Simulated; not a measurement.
# CdBiCl3: one candidate structure

Where does CdBiCl3 go from the start given, cubic perovskite type (Pm-3m, No. 221)?

Computed with an electronic-structure code (DFT r2SCAN, scalar-relativistic, plane waves, PAW, unless a step's input says otherwise).

### 1 The system as given

It takes space group Pm-3m (No. 221, cubic). The conventional cell has a = 5.006 Å, b = 5.006 Å, c = 5.006 Å, α = 90.00°, β = 90.00°, γ = 90.00°. Cd (site symmetry m-3m) has 6 Cl at 2.50 Å in its first shell of neighbours. Bi (site symmetry m-3m) is surrounded by 12 Cl at 3.54 Å. Cl (site symmetry 4/mmm) is surrounded by 2 Cd at 2.50 Å and 4 Bi at 3.54 Å.

As a file:

```
Cd Bi Cl
1.0
     5.00563    0.00000    0.00000
     0.00000    5.00563    0.00000
     0.00000    0.00000    5.00563
Cd Bi Cl
1 1 3
Direct
  0.50000 0.50000 0.50000
  0.00000 0.00000 0.00000
  0.00000 0.50000 0.50000
  0.50000 0.00000 0.50000
  0.50000 0.50000 0.00000
```

### 2 Probe: one point at the start

File input.yaml:

```yaml
crystal:
  lattice:
    - [5.0056329352, 0.0, 0.0]
    - [0.0, 5.0056329352, 0.0]
    - [0.0, 0.0, 5.0056329352]
  atoms:
    - { symbol: Cd, position: [0.5, 0.5, 0.5] }
    - { symbol: Bi, position: [0.0, 0.0, 0.0] }
    - { symbol: Cl, position: [0.0, 0.5, 0.5] }
    - { symbol: Cl, position: [0.5, 0.0, 0.5] }
    - { symbol: Cl, position: [0.5, 0.5, 0.0] }
basis:
  ecutwfc: 500
kpoints:
  mp_grid: { grid: [4, 4, 4] }
hamiltonian:
  xc: r2scan
scf:
  occupations: { method: gaussian, width: 0.1 }
  lower_state_search: "off"
output:
  forces: true
  stress: true
  eigenvalues: true
```

The run is started by

```
> dft run input.yaml --threads 1 --pin off --max-ram 2560MiB --backend cpu --events-out ev --progress --plain --runs-dir out
```

The program printed, cut to the lines that bear on the results:

```text
[...]
SCF converged after 6 iterations
Free energy (F): -23932.542268 eV
[...]
E sigma→0 (E₀):  -23932.532667 eV
Entropy (-TS):   -0.019203 eV (-3.841 meV/atom)
Fermi energy:    7.995666 eV
[...]
--- Forces (eV/Å), atoms counted from 1 ---
  atom   1  Cd     0.00000000    -0.00000000     0.00000000
  atom   2  Bi    -0.00000000     0.00000000     0.00000000
  atom   3  Cl     0.00000000    -0.00000000    -0.00000000
  atom   4  Cl     0.00000000    -0.00000000     0.00000000
  atom   5  Cl    -0.00000000    -0.00000000    -0.00000000
[...]
--- Stress (GPa, compression-positive) ---
        3.752268       0.000000       0.000000
       -0.000000       3.752268       0.000000
        0.000000       0.000000       3.752268
  P = ⅓ Tr σ = 3.7523 GPa (37.523 kbar)
--- Band table (eV; the first three rows and the last of 10) ---
[...]
```

Run time: 7.7 s. Hardware: 1 thread of Intel Xeon Platinum 8488C (Sapphire Rapids), shared host; peak memory 0.72 GiB.

Read-out: pressure 3.8 GPa, largest force 0.00 eV/Å, gap on this mesh none (metal). By this gap the next run takes a mesh of 8×8×8.

(Continued in part 2 of 3.)
